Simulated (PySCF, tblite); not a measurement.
# C8H4O3: changes of charge

Wanted: changes of charge for C8H4O3 (`O=C1OC(=O)c2ccccc21`).

Programs: tblite 0.8.0 and PySCF 2.14.0, with routines of our own; each step states its level. All values are computed. Atoms count from 0.

### Step 1. The starting structure

15 atoms, charge 0, multiplicity 1; geometry from: start built from the parent or by distance geometry.

### Step 2. Geometry optimisation with GFN2-xTB

Job settings and geometry (Å):

```
{"job": {"kind": "relax", "xc": "GFN2-xTB", "basis": "xTB"}, "charge": 0, "multiplicity": 1}
O     -1.978100     2.498800     0.554100
C     -1.760000     1.287300     0.281700
O     -2.661300     0.252000     0.125900
C     -2.015400    -0.930600    -0.159300
O     -2.546700    -2.088500    -0.344100
C     -0.602800    -0.643200    -0.123200
C      0.528500    -1.420500    -0.313600
C      1.784600    -0.825400    -0.210300
C      1.962400     0.501600     0.050600
C      0.814300     1.294600     0.246400
C     -0.425000     0.696800     0.146000
H      0.440800    -2.482100    -0.513100
H      2.624100    -1.482400    -0.353000
H      2.929700     0.978500     0.113100
H      0.895900     2.378900     0.455100
```

On the command line:

```bash
$ OMP_NUM_THREADS=1 python redox_run.py task.json out
```

One launch serves the whole session: the jobs run in the order shown.

Output:

```text
step      E/eV     max force
  0    -852.87874    5.852
  1    -853.08751    7.213
  2    -853.42470    1.912
  3    -853.47621    0.986
  4    -853.53502    0.999
  5    -853.55780    0.641
  6    -853.56966    0.358
  7    -853.57428    0.493
  8    -853.57893    0.435
  9    -853.58093    0.127
 10    -853.58188    0.104
 11    -853.58262    0.140
 12    -853.58339    0.107
 13    -853.58375    0.045
 14    -853.58393    0.036
 15    -853.58405    0.039
 16    -853.58418    0.037
 17    -853.58432    0.030
 18    -853.58445    0.036
 19    -853.58454    0.031
 20    -853.58458    0.017
 21    -853.58460    0.011
 22    -853.58462    0.010
 23    -853.58463    0.009
```

Step by step:

```tsv
step	energy from step 0 (eV)	largest force (eV/Å)
0	0.0000	5.8525
1	-0.2088	7.2130
2	-0.5460	1.9119
3	-0.5975	0.9860
4	-0.6563	0.9994
5	-0.6791	0.6414
6	-0.6909	0.3580
7	-0.6955	0.4926
8	-0.7002	0.4349
9	-0.7022	0.1269
10	-0.7031	0.1041
11	-0.7039	0.1399
12	-0.7047	0.1071
13	-0.7050	0.0448
14	-0.7052	0.0365
15	-0.7053	0.0391
16	-0.7054	0.0371
17	-0.7056	0.0300
18	-0.7057	0.0355
19	-0.7058	0.0308
20	-0.7058	0.0167
21	-0.7059	0.0114
22	-0.7059	0.0102
23	-0.7059	0.0092
```

Distances of close pairs at the start and the end, largest changes first:

```tsv
bond	before (Å)	after (Å)	change (Å)
C3–O4	1.287	1.191	-0.096
O0–C1	1.261	1.191	-0.070
C3–C5	1.442	1.480	+0.038
C9–H14	1.107	1.079	-0.029
C7–C8	1.364	1.389	+0.025
C8–C9	1.409	1.390	-0.019
C5–C10	1.378	1.396	+0.017
C1–C10	1.466	1.480	+0.014
```

The end geometry stands in the next job.

### Step 3. Vibrational analysis with GFN2-xTB

Job settings and geometry (Å):

```
{"job": {"kind": "ir", "xc": "GFN2-xTB", "basis": "xTB"}, "charge": 0, "multiplicity": 1}
O     -2.122016     2.406458     0.532765
C     -1.772664     1.291926     0.299813
O     -2.661604     0.254390     0.113582
C     -2.003807    -0.930762    -0.140152
O     -2.576124    -1.957705    -0.330616
C     -0.553985    -0.634065    -0.118463
C      0.545800    -1.447937    -0.308535
C      1.799651    -0.854638    -0.218895
C      1.940544     0.500826     0.050372
C      0.832951     1.318959     0.240566
C     -0.412408     0.727806     0.151651
H      0.428545    -2.499332    -0.517545
H      2.682391    -1.459384    -0.360892
H      2.930350     0.927096     0.113299
H      0.933547     2.372341     0.449226
```

Output:

```text
mode    cm-1     km/mol
  1     114.7      0.00
  2     147.2      7.16
  3     174.7      0.10
  4     241.2      1.54
  5     348.3     11.87
  6     375.4      0.01
  7     408.5      0.00
  8     525.0      5.13
  9     528.6      3.76
 10     613.8      2.23
 11     623.8      0.00
 12     645.9      6.32
 13     690.2    101.88
 14     752.4      0.08
 15     754.2      0.00
 16     796.2      1.00
 17     800.9      5.08
 18     890.3      0.00
 19     917.7    242.79
 20     922.4      0.06
 21     935.3      0.01
 22    1057.9      0.64
 23    1068.4      0.11
 24    1106.3    173.31
 25    1163.7      0.10
 26    1171.9     59.96
 27    1228.6    224.10
 28    1238.6      0.07
 29    1354.9      8.57
 30    1425.4     14.80
 31    1445.7      1.99
 32    1583.8     11.82
 33    1602.3      0.05
 34    1807.6    760.92
 35    1830.0    280.78
 36    3091.5      2.51
 37    3099.9     12.16
 38    3108.9      9.76
 39    3111.1      6.84
ZPE 261.404  H(298)-E 284.826  G(298)-E 176.450 kJ/mol  S 363.49 J/(mol K)
```

Which atoms move in the most intense modes:

```tsv
cm⁻¹	km/mol	atoms
690	101.9	C3 27 %, C1 27 %
918	242.8	O2 61 %, C3 17 %, C1 16 %
1106	173.3	O2 29 %, C1 21 %, C3 21 %
1172	60.0	H13 32 %, H12 32 %
1229	224.1	C5 17 %, C10 17 %, H12 11 %, H13 11 %
1425	14.8	C10 19 %, C5 19 %, C9 14 %, C6 14 %
1808	760.9	C1 31 %, C3 31 %, O0 19 %, O4 19 %
1830	280.8	C3 32 %, C1 32 %, O4 18 %, O0 18 %
```

### Step 4. Geometry optimisation at PBE0-D3(BJ)/def2-SVP

Settings changed since step 3:

```diff
@@ -1,2 +1,2 @@
-{"job": {"kind": "ir", "xc": "GFN2-xTB", "basis": "xTB"}, "charge": 0, "multiplicity": 1}
+{"job": {"xc": "PBE0", "basis": "def2-SVP", "d3": "d3bj", "grid": 1, "kind": "geom"}, "charge": 0, "multiplicity": 1}
 O     -2.122016     2.406458     0.532765
```

Output:

```text
step   0  E = -531.99308827  max force = 0.009556
step   1  E = -531.99391003  max force = 0.001391
step   2  E = -531.99392048  max force = 0.000282
optimisation converged
```

Run time: 51 s. Hardware: 1 thread of Arm Neoverse V1, shared host; peak memory 0.76 GiB.

Along the way:

```tsv
step	energy from step 0 (eV)	largest force component (eV/Å)
0	0.0000	0.4914
1	-0.0224	0.0715
2	-0.0226	0.0145
```

Close pairs (by a distance rule), those that changed most:

```tsv
bond	before (Å)	after (Å)	change (Å)
C6–H11	1.078	1.092	+0.014
C9–H14	1.079	1.092	+0.013
C7–H12	1.079	1.093	+0.013
C8–H13	1.080	1.093	+0.013
C7–C8	1.389	1.402	+0.013
C5–C6	1.381	1.388	+0.007
C6–C7	1.390	1.397	+0.007
C9–C10	1.381	1.388	+0.007
```

The final coordinates are the input of the step that follows.

```tsv
at the end point	value
point group (found at 0.08 Å tolerance)	C2v
rotational constants (GHz, main isotopes)	1.812, 1.193, 0.719
dipole moment (D)	5.63
```

### Step 5. Single point (C₈H₄O₃): wB97X-D3(BJ)/ma-def2-SVP

Geometry: PBE0-D3(BJ)/def2-SVP.

Job settings and geometry (Å):

```
{"job": {"kind": "sp", "xc": "wB97X", "basis": "ma-def2-SVP", "d3": "d3bj", "grid": 2}, "charge": 0, "multiplicity": 1}
O     -2.114963     2.400686     0.595148
C     -1.770645     1.291749     0.339840
O     -2.667630     0.257289     0.152572
C     -2.011594    -0.927061    -0.123168
O     -2.588848    -1.948555    -0.314507
C     -0.558520    -0.628877    -0.117415
C      0.537582    -1.452898    -0.332542
C      1.800260    -0.860958    -0.254513
C      1.947677     0.504161     0.027156
C      0.837269     1.323534     0.241763
C     -0.412057     0.724064     0.162770
H      0.410023    -2.515070    -0.550943
H      2.692432    -1.470891    -0.414443
H      2.951608     0.931739     0.080608
H      0.938170     2.388073     0.462618
```

Output:

```text
coarse grid: 14432 points
cycle   1  E = -532.3438212037  dE =  3.060e+00  |g| = 1.214e+00  |ddm| = 1.403e+01
cycle   2  E = -532.0889223331  dE =  2.549e-01  |g| = 1.787e+00  |ddm| = 2.501e+01
cycle   3  E = -532.6553582512  dE = -5.664e-01  |g| = 1.595e-01  |ddm| = 1.812e+01
cycle   4  E = -532.6593034008  dE = -3.945e-03  |g| = 8.923e-02  |ddm| = 8.245e-01
cycle   5  E = -532.6608592770  dE = -1.556e-03  |g| = 1.437e-02  |ddm| = 4.616e-01
cycle   6  E = -532.6609206994  dE = -6.142e-05  |g| = 6.766e-03  |ddm| = 1.414e-01
cycle   7  E = -532.6609348981  dE = -1.420e-05  |g| = 1.750e-03  |ddm| = 9.514e-02
cycle   8  E = -532.6609366149  dE = -1.717e-06  |g| = 7.717e-04  |ddm| = 4.259e-02
final grid: 144776 points
cycle   9  E = -532.7547048037  dE = -2.842e-05  |g| = 8.629e-03  |ddm| = 2.534e-01
cycle  10  E = -532.7547005054  dE =  4.298e-06  |g| = 1.026e-02  |ddm| = 8.180e-02
cycle  11  E = -532.7547186486  dE = -1.814e-05  |g| = 8.830e-04  |ddm| = 7.071e-02
cycle  12  E = -532.7547187989  dE = -1.503e-07  |g| = 3.169e-04  |ddm| = 3.096e-03
cycle  13  E = -532.7547188202  dE = -2.127e-08  |g| = 9.885e-05  |ddm| = 3.080e-03
cycle  14  E = -532.7547188224  dE = -2.278e-09  |g| = 2.403e-05  |ddm| = 4.783e-04
converged SCF energy = -532.7547188224
```

Wall time 21 s (1 thread of Arm Neoverse V1, shared host); peak memory 0.78 GiB.

### Step 6. Single point (C8H4O3+ (doublet)): wB97X-D3(BJ)/ma-def2-SVP

Geometry: PBE0-D3(BJ)/def2-SVP, that of another charge or spin state.

Settings changed since step 5:

```diff
@@ -1,2 +1,2 @@
-{"job": {"kind": "sp", "xc": "wB97X", "basis": "ma-def2-SVP", "d3": "d3bj", "grid": 2}, "charge": 0, "multiplicity": 1}
+{"job": {"kind": "sp", "xc": "wB97X", "basis": "ma-def2-SVP", "d3": "d3bj", "grid": 2}, "charge": 1, "multiplicity": 2}
 O     -2.114963     2.400686     0.595148
```

Output:

```text
final grid: 144776 points
cycle   1  E = -532.3657026464  dE = -2.628e-09  |g| = 2.802e-05  |ddm| = 1.579e-04
converged SCF energy = -532.3657026464
```

It took 3 min on 1 thread of Arm Neoverse V1, shared host; peak memory 0.84 GiB.

### Step 7. Relaxing the molecule with GFN2-xTB

This step treats C₈H₄O₃+ (doublet), labelled `O=C1OC(=O)C2=CC=C[CH+][C]12` (the label fixes atoms and charge, not where charge and spin sit).

Job settings and geometry (Å):

```
{"job": {"kind": "relax", "xc": "GFN2-xTB", "basis": "xTB"}, "charge": 1, "multiplicity": 2}
O     -2.098700     2.394600     0.589900
C     -1.781400     1.300400     0.316800
O     -2.650200     0.249700     0.155800
C     -2.014100    -0.912400    -0.143800
O     -2.592100    -1.952400    -0.303200
C     -0.569500    -0.630600    -0.126200
C      0.538000    -1.447100    -0.343500
C      1.811700    -0.851900    -0.249500
C      1.956700     0.497300     0.025900
C      0.827900     1.320900     0.247100
C     -0.419000     0.720100     0.155900
H      0.401600    -2.521800    -0.551100
H      2.681300    -1.468500    -0.397800
H      2.959000     0.929800     0.071700
H      0.930700     2.405000     0.463100
```

Output:

```text
step      E/eV     max force
  0    -838.68266    1.967
  1    -838.73812    2.136
  2    -838.77580    0.613
  3    -838.78714    0.356
  4    -838.79810    0.357
  5    -838.80722    0.400
  6    -838.81185    0.205
  7    -838.81507    0.155
  8    -838.81585    0.089
  9    -838.81622    0.044
 10    -838.81636    0.038
 11    -838.81645    0.029
 12    -838.81654    0.025
 13    -838.81664    0.025
 14    -838.81670    0.017
 15    -838.81673    0.013
 16    -838.81675    0.011
 17    -838.81676    0.011
 18    -838.81678    0.010
 19    -838.81680    0.012
 20    -838.81682    0.015
 21    -838.81686    0.019
 22    -838.81692    0.022
 23    -838.81698    0.024
 24    -838.81705    0.031
 25    -838.81715    0.036
 26    -838.81735    0.055
 27    -838.81768    0.078
 28    -838.81824    0.096
 29    -838.81888    0.067
 30    -838.81922    0.057
 31    -838.81946    0.055
 32    -838.81968    0.042
 33    -838.82000    0.033
 34    -838.82014    0.028
 35    -838.82027    0.029
 36    -838.82038    0.023
 37    -838.82045    0.012
 38    -838.82048    0.011
 39    -838.82049    0.009
```

Hardware: 1 thread of Arm Neoverse V1, shared host.

Relaxation path: (not every step is listed)

```tsv
step	energy from step 0 (eV)	largest force (eV/Å)
0	0.0000	1.9668
1	-0.0555	2.1362
2	-0.0931	0.6135
3	-0.1045	0.3564
4	-0.1154	0.3571
5	-0.1246	0.4003
6	-0.1292	0.2048
7	-0.1324	0.1548
8	-0.1332	0.0889
10	-0.1337	0.0380
12	-0.1339	0.0245
14	-0.1340	0.0169
16	-0.1341	0.0110
18	-0.1341	0.0105
20	-0.1342	0.0146
22	-0.1343	0.0216
24	-0.1344	0.0305
26	-0.1347	0.0552
28	-0.1356	0.0958
30	-0.1366	0.0570
32	-0.1370	0.0418
34	-0.1375	0.0277
35	-0.1376	0.0293
36	-0.1377	0.0226
37	-0.1378	0.0119
38	-0.1378	0.0112
39	-0.1378	0.0095
```

Close pairs (by a distance rule), those that changed most:

```tsv
bond	before (Å)	after (Å)	change (Å)
C3–C5	1.472	1.509	+0.037
C8–C9	1.415	1.391	-0.024
C9–H14	1.110	1.088	-0.023
C3–O4	1.200	1.180	-0.020
C1–C10	1.490	1.509	+0.020
C5–C6	1.393	1.373	-0.020
C6–C7	1.409	1.391	-0.018
C5–C10	1.388	1.404	+0.016
```

The final coordinates are the input of the step that follows.

### Step 8. Infrared spectrum with GFN2-xTB

Job settings and geometry (Å):

```
{"job": {"kind": "ir", "xc": "GFN2-xTB", "basis": "xTB"}, "charge": 1, "multiplicity": 2}
O     -2.088569     2.417905     0.555487
C     -1.814366     1.295961     0.311354
O     -2.676947     0.260721     0.146199
C     -2.051522    -0.919645    -0.103863
O     -2.562933    -1.963315    -0.309873
C     -0.568968    -0.639505    -0.091104
C      0.541092    -1.418271    -0.308901
C      1.812970    -0.861380    -0.230286
C      1.957646     0.503032    -0.001680
C      0.832616     1.288650     0.225316
C     -0.422315     0.737459     0.142728
H      0.427302    -2.459313    -0.601971
H      2.693671    -1.471433    -0.374433
H      2.947963     0.935206     0.026798
H      0.954297     2.326893     0.525349
```

Output:

```text
mode    cm-1     km/mol
  1     114.4      0.12
  2     150.6      4.27
  3     165.9      3.14
  4     207.9      2.14
  5     333.0     65.71
  6     381.3      3.24
  7     398.7     43.96
  8     412.5      0.32
  9     428.2     55.68
 10     499.2      0.30
 11     538.4      5.10
 12     606.3      0.91
 13     655.0     13.12
 14     674.7    101.49
 15     703.4      5.61
 16     730.8     10.91
 17     755.3     57.46
 18     776.2     15.53
 19     820.9      4.08
 20     849.8      1.50
 21     914.2      1.62
 22     990.5      1.05
 23    1017.0     29.15
 24    1075.4     55.65
 25    1081.1    209.02
 26    1122.1     67.99
 27    1167.7      5.50
 28    1168.8    181.72
 29    1308.8     58.39
 30    1366.0      9.56
 31    1373.5      0.08
 32    1475.3    105.54
 33    1479.1     40.81
 34    1800.7    280.27
 35    1835.5     68.16
 36    2979.8    241.23
 37    2983.8     84.86
 38    3068.9     14.84
 39    3084.8    115.24
ZPE 248.196  H(298)-E 273.224  G(298)-E 160.537 kJ/mol  S 377.95 J/(mol K)
```

The strongest bands and the atoms that carry them (share of the mass-weighted mode):

```tsv
cm⁻¹	km/mol	atoms
675	101.5	C1 25 %, C3 24 %, O2 11 %
1081	209.0	O2 29 %, C1 18 %, C3 18 %
1169	181.7	H12 25 %, H13 19 %, C5 14 %, C10 12 %
1475	105.5	C5 30 %, C6 29 %, C9 19 %, C10 13 %
1801	280.3	C1 30 %, C3 29 %, O0 21 %, O4 20 %
2980	241.2	H14 57 %, H11 35 %
2984	84.9	H11 57 %, H14 35 %
3085	115.2	H13 51 %, H12 41 %
```

### Step 9. Relaxing the molecule at PBE0-D3(BJ)/def2-SVP

This step treats C₈H₄O₃+ (doublet), labelled `O=C1OC(=O)C2=CC=C[CH+][C]12` (the label fixes atoms and charge, not where charge and spin sit).

Settings changed since step 8:

```diff
@@ -1,2 +1,2 @@
-{"job": {"kind": "ir", "xc": "GFN2-xTB", "basis": "xTB"}, "charge": 1, "multiplicity": 2}
+{"job": {"xc": "PBE0", "basis": "def2-SVP", "d3": "d3bj", "grid": 1, "kind": "geom"}, "charge": 1, "multiplicity": 2}
 O     -2.088569     2.417905     0.555487
```

Output:

```text
step   0  E = -531.61014928  max force = 0.057217
step   1  E = -531.60480289  max force = 0.057194
step   2  E = -531.61662296  max force = 0.010963
step   3  E = -531.61445098  max force = 0.041424
step   4  E = -531.61874008  max force = 0.014550
step   5  E = -531.61543667  max force = 0.037835
step   6  E = -531.61854225  max force = 0.022221
step   7  E = -531.61933774  max force = 0.004158
step   8  E = -531.61942407  max force = 0.003755
step   9  E = -531.61945546  max force = 0.000580
step  10  E = -531.61946345  max force = 0.000386
optimisation converged
```

It took 6.8 min on 1 thread of Arm Neoverse V1, shared host; peak memory 0.83 GiB.

The steps of the relaxation: (the energy doesn't fall at every step)

```tsv
step	energy from step 0 (eV)	largest force component (eV/Å)
0	0.0000	2.9422
1	0.1455	2.9410
2	-0.1762	0.5637
3	-0.1171	2.1301
4	-0.2338	0.7482
5	-0.1439	1.9456
6	-0.2284	1.1427
7	-0.2500	0.2138
8	-0.2524	0.1931
9	-0.2532	0.0298
10	-0.2535	0.0198
```

Close pairs (by a distance rule), those that changed most:

```tsv
bond	before (Å)	after (Å)	change (Å)
C9–C10	1.373	1.423	+0.050
C5–C6	1.373	1.421	+0.048
C5–C10	1.404	1.363	-0.042
C6–C7	1.391	1.431	+0.041
C8–C9	1.391	1.429	+0.038
C1–O2	1.358	1.373	+0.015
O2–C3	1.359	1.373	+0.014
C7–C8	1.391	1.379	-0.012
```

The next job starts from the end point, and lists it.

```tsv
at the end point	value
point group (found at 0.08 Å tolerance)	C2v
rotational constants (GHz, main isotopes)	1.814, 1.165, 0.709
⟨S²⟩	0.769
```

### Step 10. Single point (C₈H₄O₃): wB97X-D3(BJ)/ma-def2-SVP

Geometry: PBE0-D3(BJ)/def2-SVP, that of another charge or spin state.

Job settings and geometry (Å):

```
{"job": {"kind": "sp", "xc": "wB97X", "basis": "ma-def2-SVP", "d3": "d3bj", "grid": 2}, "charge": 0, "multiplicity": 1}
O     -2.121376     2.423152     0.516163
C     -1.816411     1.302136     0.299273
O     -2.695515     0.257843     0.151199
C     -2.049971    -0.933078    -0.075665
O     -2.583862    -1.975857    -0.229176
C     -0.585311    -0.618699    -0.078804
C      0.548677    -1.452333    -0.275284
C      1.847065    -0.851613    -0.228756
C      1.987593     0.502017    -0.007054
C      0.838405     1.329129     0.187985
C     -0.446136     0.718971     0.140083
H      0.426326    -2.524940    -0.462203
H      2.728154    -1.482100    -0.372664
H      2.981079     0.956123     0.027324
H      0.936640     2.404975     0.370522
```

Output:

```text
coarse grid: 14432 points
cycle   1  E = -532.3439390386  dE =  2.942e+00  |g| = 1.202e+00  |ddm| = 1.361e+01
cycle   2  E = -532.1065101803  dE =  2.374e-01  |g| = 1.751e+00  |ddm| = 2.385e+01
cycle   3  E = -532.6485302961  dE = -5.420e-01  |g| = 1.605e-01  |ddm| = 1.698e+01
cycle   4  E = -532.6526464152  dE = -4.116e-03  |g| = 8.595e-02  |ddm| = 7.717e-01
cycle   5  E = -532.6541093384  dE = -1.463e-03  |g| = 1.405e-02  |ddm| = 4.279e-01
cycle   6  E = -532.6541681667  dE = -5.883e-05  |g| = 6.621e-03  |ddm| = 1.269e-01
cycle   7  E = -532.6541818269  dE = -1.366e-05  |g| = 1.753e-03  |ddm| = 8.953e-02
cycle   8  E = -532.6541835885  dE = -1.762e-06  |g| = 7.729e-04  |ddm| = 3.980e-02
final grid: 144776 points
cycle   9  E = -532.7484696594  dE = -2.939e-05  |g| = 8.533e-03  |ddm| = 2.496e-01
cycle  10  E = -532.7484659477  dE =  3.712e-06  |g| = 1.003e-02  |ddm| = 7.880e-02
cycle  11  E = -532.7484831871  dE = -1.724e-05  |g| = 8.893e-04  |ddm| = 6.761e-02
cycle  12  E = -532.7484833407  dE = -1.535e-07  |g| = 3.206e-04  |ddm| = 3.134e-03
cycle  13  E = -532.7484833634  dE = -2.268e-08  |g| = 9.410e-05  |ddm| = 3.032e-03
cycle  14  E = -532.7484833658  dE = -2.397e-09  |g| = 2.686e-05  |ddm| = 4.740e-04
converged SCF energy = -532.7484833658
```

It took 19 s on 1 thread of Arm Neoverse V1, shared host; peak memory 0.84 GiB.

### Step 11. Single point (C8H4O3+ (doublet), O=C1OC(=O)C2=CC=C[CH+][C]12): wB97X-D3(BJ)/ma-def2-SVP

Geometry: PBE0-D3(BJ)/def2-SVP.

Settings changed since step 10:

```diff
@@ -1,2 +1,2 @@
-{"job": {"kind": "sp", "xc": "wB97X", "basis": "ma-def2-SVP", "d3": "d3bj", "grid": 2}, "charge": 0, "multiplicity": 1}
+{"job": {"kind": "sp", "xc": "wB97X", "basis": "ma-def2-SVP", "d3": "d3bj", "grid": 2}, "charge": 1, "multiplicity": 2}
 O     -2.121376     2.423152     0.516163
```

Output:

```text
final grid: 144776 points
cycle   1  E = -532.3589014361  dE = -2.435e-02  |g| = 1.647e-01  |ddm| = 3.564e+00
cycle   2  E = -532.3644866783  dE = -5.585e-03  |g| = 1.385e-01  |ddm| = 2.237e+00
cycle   3  E = -532.3729934727  dE = -8.507e-03  |g| = 2.805e-02  |ddm| = 9.848e-01
cycle   4  E = -532.3733453063  dE = -3.518e-04  |g| = 8.398e-03  |ddm| = 2.094e-01
cycle   5  E = -532.3734436721  dE = -9.837e-05  |g| = 5.274e-03  |ddm| = 4.378e-02
cycle   6  E = -532.3734792391  dE = -3.557e-05  |g| = 1.949e-03  |ddm| = 3.075e-02
cycle   7  E = -532.3734838181  dE = -4.579e-06  |g| = 5.751e-04  |ddm| = 9.120e-03
cycle   8  E = -532.3734845042  dE = -6.861e-07  |g| = 2.116e-04  |ddm| = 5.807e-03
cycle   9  E = -532.3734846294  dE = -1.252e-07  |g| = 1.201e-04  |ddm| = 2.323e-03
cycle  10  E = -532.3734846780  dE = -4.858e-08  |g| = 5.489e-05  |ddm| = 7.468e-04
cycle  11  E = -532.3734846935  dE = -1.551e-08  |g| = 2.864e-05  |ddm| = 5.576e-04
cycle  12  E = -532.3734846964  dE = -2.911e-09  |g| = 2.032e-05  |ddm| = 2.009e-04
converged SCF energy = -532.3734846964
```

It took 38 s on 1 thread of Arm Neoverse V1, shared host; peak memory 0.86 GiB.

### Step 12. Single point (C₈H₄O₃): wB97X-D3(BJ)/ma-def2-SVP in N,N-dimethylformamide

Geometry: PBE0-D3(BJ)/def2-SVP.

Job settings and geometry (Å):

```
{"job": {"kind": "sp", "xc": "wB97X", "basis": "ma-def2-SVP", "d3": "d3bj", "grid": 2, "solvent": "N,N-dimethylformamide"}, "charge": 0, "multiplicity": 1}
O     -2.114963     2.400686     0.595148
C     -1.770645     1.291749     0.339840
O     -2.667630     0.257289     0.152572
C     -2.011594    -0.927061    -0.123168
O     -2.588848    -1.948555    -0.314507
C     -0.558520    -0.628877    -0.117415
C      0.537582    -1.452898    -0.332542
C      1.800260    -0.860958    -0.254513
C      1.947677     0.504161     0.027156
C      0.837269     1.323534     0.241763
C     -0.412057     0.724064     0.162770
H      0.410023    -2.515070    -0.550943
H      2.692432    -1.470891    -0.414443
H      2.951608     0.931739     0.080608
H      0.938170     2.388073     0.462618
```

Output:

```text
final grid: 144776 points
cycle   1  E = -532.7690756188  dE = -1.709e-03  |g| = 4.075e-02  |ddm| = 3.348e+00
cycle   2  E = -532.7691242201  dE = -4.860e-05  |g| = 4.606e-02  |ddm| = 2.842e-01
cycle   3  E = -532.7695164125  dE = -3.922e-04  |g| = 6.424e-03  |ddm| = 2.807e-01
cycle   4  E = -532.7695370542  dE = -2.064e-05  |g| = 3.896e-03  |ddm| = 9.622e-02
cycle   5  E = -532.7695418897  dE = -4.836e-06  |g| = 6.493e-04  |ddm| = 2.538e-02
cycle   6  E = -532.7695421924  dE = -3.027e-07  |g| = 2.879e-04  |ddm| = 7.436e-03
cycle   7  E = -532.7695422550  dE = -6.252e-08  |g| = 1.429e-04  |ddm| = 3.245e-03
cycle   8  E = -532.7695422701  dE = -1.515e-08  |g| = 3.746e-05  |ddm| = 9.018e-04
cycle   9  E = -532.7695422725  dE = -2.409e-09  |g| = 1.566e-05  |ddm| = 3.299e-04
converged SCF energy = -532.7695422725
```

It took 20 s on 1 thread of Arm Neoverse V1, shared host; peak memory 0.89 GiB.

(Continued in part 2 of 3.)
